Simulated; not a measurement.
# SiI3: a trial structure relaxed, part 3 of 3

Aim: relax a trial structure of SiI3 and see where it ends.

DFT PBE, scalar-relativistic, plane waves, PAW. Earlier steps stand in the parts before.

## 4. Full relaxation

The end of the coarse run is the new start.

input.yaml

```yaml
crystal:
  lattice:
    - [6.5286234173, -2.743e-07, 0.0]
    - [-3.2643114711, 5.6539538683, 0.0]
    - [0.0, 0.0, 23.8]
  atoms:
    - { symbol: Si, position: [0.0, 0.0, 0.2941176471] }
    - { symbol: I, position: [0.5, 0.0, 0.2941176471] }
    - { symbol: I, position: [0.0, 0.5, 0.2941176471] }
    - { symbol: I, position: [0.5, 0.5, 0.2941176471] }
  periodic: [true, true, false]
basis:
  ecutwfc: 420
kpoints:
  mp_grid: { grid: [12, 12, 1] }
hamiltonian:
  xc: pbe
scf:
  occupations: { method: gaussian, width: 0.1 }
output:
  forces: true
  stress: true
  eigenvalues: true
relax:
  adjacent_minimum: "off"
  f_tol: 0.01
  max_steps: 80
  cell: { stress_2d_tol: 0.02 }
```

Started as:

```bash
$ dft run input.yaml --threads 1 --pin off --max-ram 2048MiB --backend cpu --events-out ev --progress --plain --runs-dir out
```

Log, shortened:

```text
Warning: RAYON_NUM_THREADS=1 ignored (pool sized by the plan → 1); use --threads N
[...]
Pseudopotentials: kind: paw
Pseudopotential: Si, paw, valence charge 4, recommended cutoff 420 eV (normal), Si.paw
Pseudopotential: I, paw, valence charge 17, recommended cutoff 420 eV (normal), I.paw
Functional definition: PBE
[...]
Crystal: 4 atoms, lattice volume = 878.518 Å³
[...]
  cell:  # Å, volume = 903.2564 Å³
    - [6.619904565036339, -2.7813472632784014e-7, 0.0]
    - [-3.309952041646431, 5.733005663017406, 0.0]
    - [0.0, 0.0, 23.8]
  atoms:
    - { symbol: Si, position: [-8.88933127883015e-36, -4.257927614999626e-36, 0.2941176471] }
    - { symbol: I, position: [0.5, 0.0, 0.2941176471] }
    - { symbol: I, position: [-2.7755575615628914e-17, 0.5, 0.2941176471] }
    - { symbol: I, position: [0.5, 0.5, 0.2941176471] }
```

Wall time 3.1 min (1 thread of Intel Xeon at 2.60GHz (Ice Lake), shared host); peak memory 1.1 GiB.

The steps of the relaxation:

```tsv
step	energy from step 1 (eV/cell)	largest force component (eV/Å)	area (Å²)
1	0.0000	0.0000	36.913
2	-0.0157	0.0000	37.516
3	-0.0191	0.0000	37.952
4	-0.0195	0.0000	37.952
```

Step 1 is the start. The plane-wave basis is chosen anew at step 4, where the geometry repeats and the energy can jump.

```tsv
	before	after
a (Å)	6.529	6.620
b (Å)	6.529	6.620
γ (°)	120.0	120.0
area (Å²/atom)	9.23	9.49
thickness between outermost nuclei (Å)	0.00	0.00
shortest distance (Å)	3.264	3.310
layer group	p6/mmm (No. 80)	p6/mmm (No. 80)
```

## 5. What came out

What follows sums up all 3 parts. Changes of volume or cell count from the first structure of part 1.

```
                              quantity                                 value
symmetry at the end (tolerance 0.05 Å)           layer group p6/mmm (No. 80)
                          relaxed cell  a = 6.620 Å, b = 6.620 Å, γ = 120.0°
                                  area                          9.49 Å²/atom
    thickness between outermost nuclei                                0.00 Å
              energy over the elements                         +0.75 eV/atom
                       gap on the mesh                          none (metal)
```

**Reading.** The layer group p6/mmm (No. 80) is kept, and the area per atom shrinks by 7.1 % from the first guess. The formation energy is positive, so the separate elements lie lower. No finished test with a distortion of lower symmetry is shown, so the end may be a saddle point. Spin-orbit coupling is left out for I. The final runs have no spin polarisation, so no magnetic state was tried and one may lie lower. 
